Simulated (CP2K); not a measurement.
**GFN2-xTB run of C5H12O2 (1,5-pentanediol)**

What is the vertical electron affinity of C5H12O2 (1,5-pentanediol) at GFN2-xTB? 

The results are computed with CP2K 2026.2.

**1. The structure to begin with**

C5H12O2 has 19 atoms, charge 0, and is taken as a singlet. SMILES: `OCCCCCO`. The coordinates come from a GFN2-xTB relaxation. This is one conformer, not always the lowest.

Some bond lengths: O1–C2 1.409 Å, C2–C3 1.530 Å, C3–C4 1.527 Å, C4–C5 1.528 Å, C5–C6 1.530 Å, C6–O7 1.407 Å, O1–H8 0.964 Å, C2–H9 1.093 Å, C2–H10 1.100 Å, C3–H11 1.092 Å, C3–H12 1.094 Å, C4–H13 1.092 Å, C4–H14 1.092 Å, C5–H15 1.092 Å, C5–H16 1.093 Å, C6–H17 1.101 Å. Some angles: O1–C2–C3 112.4°, C2–C3–C4 113.4°, C3–C4–C5 113.5°, C4–C5–C6 111.4°, C5–C6–O7 113.0°, O1–C2–H9 105.3°, O1–C2–H10 109.9°, C3–C2–H9 110.1°, C3–C2–H10 110.5°, C2–O1–H8 108.7°.

**2. Energy and forces at GFN2-xTB**

Contents of run.inp:

```
&GLOBAL
 PROJECT run
 RUN_TYPE ENERGY_FORCE
 PRINT_LEVEL MEDIUM
&END GLOBAL

&FORCE_EVAL
 METHOD QUICKSTEP
 &DFT
  ! Quickstep
  &QS
   METHOD XTB
   EPS_DEFAULT 1.0E-10
   &XTB
    GFN_TYPE TBLITE
    &TBLITE
     METHOD GFN2
    &END TBLITE
    CHECK_ATOMIC_CHARGES F
   &END XTB
  &END QS
  ! isolated system
  &POISSON
   PERIODIC NONE
   POISSON_SOLVER ANALYTIC
  &END POISSON
  &SCF
   SCF_GUESS ATOMIC
   EPS_SCF 1.0E-06
   MAX_SCF 150
   ADDED_MOS 4
   &DIAGONALIZATION
    ALGORITHM STANDARD
   &END DIAGONALIZATION
   &MIXING
    METHOD DIRECT_P_MIXING
    ALPHA 0.4
   &END MIXING
   &SMEAR ON
    METHOD FERMI_DIRAC
    ELECTRONIC_TEMPERATURE [K] 300
   &END SMEAR
  &END SCF
  ! extra output
  &PRINT
   &MOMENTS
    PERIODIC F
    REFERENCE COM
    MAX_MOMENT 1
   &END MOMENTS
   &MO ON
    ENERGIES T
    OCCUPATION_NUMBERS T
    NDIGITS 6
    &EACH
     QS_SCF 0
    &END EACH
    ADD_LAST NUMERIC
   &END MO
   &HIRSHFELD OFF
   &END HIRSHFELD
  &END PRINT
 &END DFT
 &SUBSYS
  &CELL
   ABC 19.2 20 22.3
   PERIODIC NONE
  &END CELL
  &COORD
   O      0.351790     1.840620    -2.895200
   C      0.435900     1.306530    -1.594040
   C     -0.083760    -0.130520    -1.518870
   C      0.190180    -0.806080    -0.176620
   C     -0.619150    -0.217400     0.977830
   C     -0.310160    -0.929240     2.296720
   O      1.038560    -0.813330     2.681060
   H     -0.564180     1.788860    -3.191360
   H      1.498080     1.335380    -1.338570
   H     -0.110160     1.950320    -0.889200
   H      0.404710    -0.702600    -2.311020
   H     -1.160120    -0.136080    -1.717210
   H      1.253430    -0.732730     0.059140
   H     -0.053840    -1.867170    -0.262780
   H     -1.686950    -0.313730     0.772170
   H     -0.390790     0.845440     1.090840
   H     -0.967520    -0.538170     3.088350
   H     -0.491010    -2.002310     2.198450
   H      1.264980     0.122240     2.730320
  &END COORD
  &TOPOLOGY
   &CENTER_COORDINATES
   &END CENTER_COORDINATES
  &END TOPOLOGY
 &END SUBSYS
 &PRINT
  &FORCES ON
  &END FORCES
 &END PRINT
&END FORCE_EVAL
```

Started as:

```console
$ OMP_NUM_THREADS=1 cp2k.psmp -i run.inp -o run.out
```

Output:

```text
CP2K| version string:                                       CP2K version 2026.2
[...]
 GLOBAL| Method name                                                        CP2K
[...]
 GLOBAL| Run type                                                   ENERGY_FORCE
[...]
                             - Atoms:                                         19
[...]
                             - Spherical basis functions:                     40
[...]
 Number of electrons:                                                         44
[...]
  *** SCF run converged in    13 steps ***
[...]
  Fermi energy:                                                 0.00267855610227
[...]
 TB_DIPOLE| Moment [Debye]         -1.72950649       0.23291947       0.26738456
 TB_DIPOLE| Derivative [a.u.]       0.00000000       0.00000000       0.00000000
[...]
 ENERGY| Total FORCE_EVAL ( QS ) energy [hartree]            -24.944098066696021
 FORCES| Atomic forces [hartree/bohr]
 FORCES|   Atom     x               y               z               |f|
 FORCES|      1 -2.96823312E-04 -3.60132512E-05 -8.17933348E-06   2.99111910E-04
 FORCES|      2  5.23927172E-05  1.40934781E-04  6.09576122E-05   1.62244999E-04
 FORCES|      3 -2.60239157E-05 -8.72424660E-05  3.13185018E-05   9.62774149E-05
 FORCES|      4  1.75450002E-05 -2.41025991E-05 -3.65410768E-05   4.71594381E-05
 FORCES|      5 -1.85381345E-05  3.01400860E-05  6.76732578E-05   7.63659416E-05
 FORCES|      6  9.88812774E-05 -1.01752609E-04  8.23005300E-06   1.42122603E-04
 FORCES|      7 -1.65426484E-04 -9.79116994E-05 -6.57145892E-05   2.03152725E-04
 FORCES|      8  3.10944887E-04  8.91912409E-06  6.03875766E-05   3.16879998E-04
 FORCES|      9 -1.09827739E-04 -1.15830922E-05 -2.92510969E-05   1.14245031E-04
 FORCES|     10  5.65916497E-05 -5.48985800E-05 -9.65243676E-05   1.24633151E-04
 FORCES|     11 -9.59534556E-06  2.21593167E-05  2.32583866E-05   3.35269820E-05
 FORCES|     12  3.18655196E-06  8.62744156E-06 -1.30788260E-05   1.59888258E-05
 FORCES|     13 -2.86212616E-06 -2.25501643E-05 -2.47332795E-06   2.28652362E-05
[...]
```

Wall time 0.22 s (1 thread of Arm Neoverse V2, shared host).

**3. The doublet anion at the same level**

Contents of molecule.inp:

```
&global
 project molecule
 run_type ENERGY_FORCE
 print_level MEDIUM
&end

&force_eval
 method QS
 &dft
  charge -1
  multiplicity 2
  uks T
  ! Quickstep
  &qs
   method XTB
   eps_default 1.0E-10
   &xtb
    gfn_type TBLITE
    &tblite
     method GFN2
    &end
    check_atomic_charges F
   &end
  &end
  ! cluster boundary conditions
  &poisson
   periodic NONE
   poisson_solver ANALYTIC
  &end
  ! self-consistent field
  &scf
   scf_guess ATOMIC
   eps_scf 1.0E-06
   max_scf 150
   added_mos 8
   &diagonalization
    algorithm STANDARD
   &end
   &mixing
    method DIRECT_P_MIXING
    alpha 0.4
   &end
  &end
  ! extra output
  &print
   &moments
    periodic F
    reference COM
    max_moment 1
   &end
   &mo ON
    energies T
    occupation_numbers T
    ndigits 6
    &each
     qs_scf 0
    &end
    add_last NUMERIC
   &end
   &hirshfeld OFF
   &end
  &end
 &end
 &subsys
  ! vacuum box
  &cell
   abc [angstrom] 19.2 20 22.3
   periodic NONE
  &end
  &coord
   O      0.351790     1.840620    -2.895200
   C      0.435900     1.306530    -1.594040
   C     -0.083760    -0.130520    -1.518870
   C      0.190180    -0.806080    -0.176620
   C     -0.619150    -0.217400     0.977830
   C     -0.310160    -0.929240     2.296720
   O      1.038560    -0.813330     2.681060
   H     -0.564180     1.788860    -3.191360
   H      1.498080     1.335380    -1.338570
   H     -0.110160     1.950320    -0.889200
   H      0.404710    -0.702600    -2.311020
   H     -1.160120    -0.136080    -1.717210
   H      1.253430    -0.732730     0.059140
   H     -0.053840    -1.867170    -0.262780
   H     -1.686950    -0.313730     0.772170
   H     -0.390790     0.845440     1.090840
   H     -0.967520    -0.538170     3.088350
   H     -0.491010    -2.002310     2.198450
   H      1.264980     0.122240     2.730320
  &end
  &topology
   &center_coordinates
   &end
  &end
 &end
 &print
  &forces ON
  &end
 &end
&end
```

Started as:

```console
$ OMP_NUM_THREADS=1 cp2k.psmp molecule.inp > molecule.out
```

Output:

```text
CP2K| version string:                                       CP2K version 2026.2
[...]
 GLOBAL| Method name                                                        CP2K
[...]
 GLOBAL| Run type                                                   ENERGY_FORCE
[...]
                             - Atoms:                                         19
[...]
                             - Spherical basis functions:                     40
[...]
 Number of electrons:                                                         23
[...]
  *** SCF run converged in    17 steps ***
[...]
  Fermi energy:                                                 0.22534532672682
[...]
 TB_DIPOLE| Moment [Debye]         -1.17369915      -0.11935747       0.60902927
 TB_DIPOLE| Derivative [a.u.]       0.00000000       0.00000000       0.00000000
[...]
 ENERGY| Total FORCE_EVAL ( QS ) energy [hartree]            -24.814456848621891
 FORCES| Atomic forces [hartree/bohr]
 FORCES|   Atom     x               y               z               |f|
 FORCES|      1  3.40192275E-02  8.12797654E-02 -1.39366275E-01   1.64883798E-01
 FORCES|      2  4.75261756E-03 -1.04594234E-01  1.59913709E-01   1.91141140E-01
 FORCES|      3  3.45957510E-03  9.16452395E-02 -1.25331531E-01   1.55302322E-01
 FORCES|      4  2.49702954E-03 -5.14032703E-02  1.09623885E-01   1.21102962E-01
 FORCES|      5  5.45761888E-02 -7.32339234E-04  1.80167684E-03   5.46108299E-02
 FORCES|      6 -8.31316598E-02 -4.45183879E-02 -3.18022382E-02   9.95195563E-02
 FORCES|      7  3.09682011E-02 -4.08880216E-02  1.49376674E-02   5.34227825E-02
 FORCES|      8 -4.90956422E-02  4.15179152E-03 -3.31704323E-02   5.93961029E-02
 FORCES|      9  3.12745793E-03  2.33227577E-03 -7.14945134E-03   8.14463982E-03
 FORCES|     10 -2.82014265E-03  2.69873627E-03 -2.74236219E-03   4.77042266E-03
 FORCES|     11  5.89756453E-04 -3.20936100E-04 -2.17627078E-03   2.27749142E-03
 FORCES|     12 -2.07617145E-03 -2.84420483E-03  5.27105764E-03   6.33908807E-03
 FORCES|     13 -5.45058012E-04  1.40083786E-03 -1.44587258E-03   2.08566116E-03
[...]
```

It took 0.26 s on 1 thread of Arm Neoverse V2, shared host.

**4. Outcome**

Level: GFN2-xTB.

| quantity | value |
| --- | --- |
| singlet C5H12O2: total energy | -24.94410 Eh |
| singlet C5H12O2: dipole moment (from atomic charges alone) | 1.77 D |
| singlet C5H12O2: HOMO energy | -11.11 eV |
| singlet C5H12O2: LUMO energy | 0.95 eV |
| singlet C5H12O2: HOMO–LUMO gap | 12.06 eV |
| singlet C5H12O2: largest force on an atom | 0.016 eV/Å |
| doublet anion: total energy | -24.81446 Eh |
| doublet anion: HOMO energy (highest over α and β) | 6.04 eV |
| doublet anion: LUMO energy (lowest over α and β) | 6.22 eV |
| doublet anion: largest force on an atom | 9.829 eV/Å |
| vertical electron affinity (to the doublet anion) | -3.528 eV |

The anion lies 3.53 eV (340 kJ/mol) above the neutral: the electron isn't bound at this level. The dipole (singlet C5H12O2) comes from point charges on the atoms alone, without atomic dipoles, so it is partial. The HOMO (doublet anion) lies at positive energy, 6.04 eV: the electron is unbound at this level or held by a compact basis; values depend on the basis.
